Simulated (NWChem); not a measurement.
tert-butylamine (C4H11N); SMILES CC(C)(C)N

```xyz
16

C      1.5184     0.1979     0.0000
C     -0.0111    -0.0152     0.0000
C     -0.6256     0.6179    -1.2587
C     -0.6256     0.6179     1.2587
N     -0.3831    -1.4434     0.0000
H      1.7910     1.2745     0.0000
H      1.9786    -0.2652     0.8981
H      1.9786    -0.2652    -0.8981
H     -1.7209     0.4528    -1.2738
H     -0.4287     1.7080    -1.2983
H     -0.1990     0.1636    -2.1779
H     -1.7209     0.4528     1.2738
H     -0.1990     0.1636     2.1779
H     -0.4287     1.7080     1.2983
H      0.0471    -1.8997     0.8174
H      0.0471    -1.8997    -0.8174
```
Atoms are numbered in this order, from 1.

Results from NWChem. Pople sets run with spherical d functions. Coordinates come from a PBE-D3(BJ)/def2-SVP optimisation. LC-ωPBE (HJS hole) with 6-31G*; x = 1 − exp(−ω/0.25 bohr⁻¹) is a scale chosen for this fit.

```
row           x  −ε(HOMO) (eV)
--------  -----  -------------
ω = 0.05  0.181           5.73
ω = 0.10  0.330           6.46
ω = 0.25  0.632       withheld
ω = 0.35  0.753           9.10
ω = 0.40  0.798           9.45
```

Fit a straight line of the last column on the one before it, predict the withheld value, and compare with the run.


1. Means of the 4 shown rows: x = 0.5155, y = 7.685. Slope Σ(x − x̄)(y − ȳ)/Σ(x − x̄)² = 1.716/0.2825 = 6.074; intercept 4.554.
2. The shown rows scatter about the line by 0.068 (root mean square); the largest residual is -0.10, at ω = 0.10.
3. At x = 0.632 (ω = 0.25; inside the shown range) the line gives 8.39.
4. The run gives 8.24, -0.15 from the line, 2.2 times the scatter.
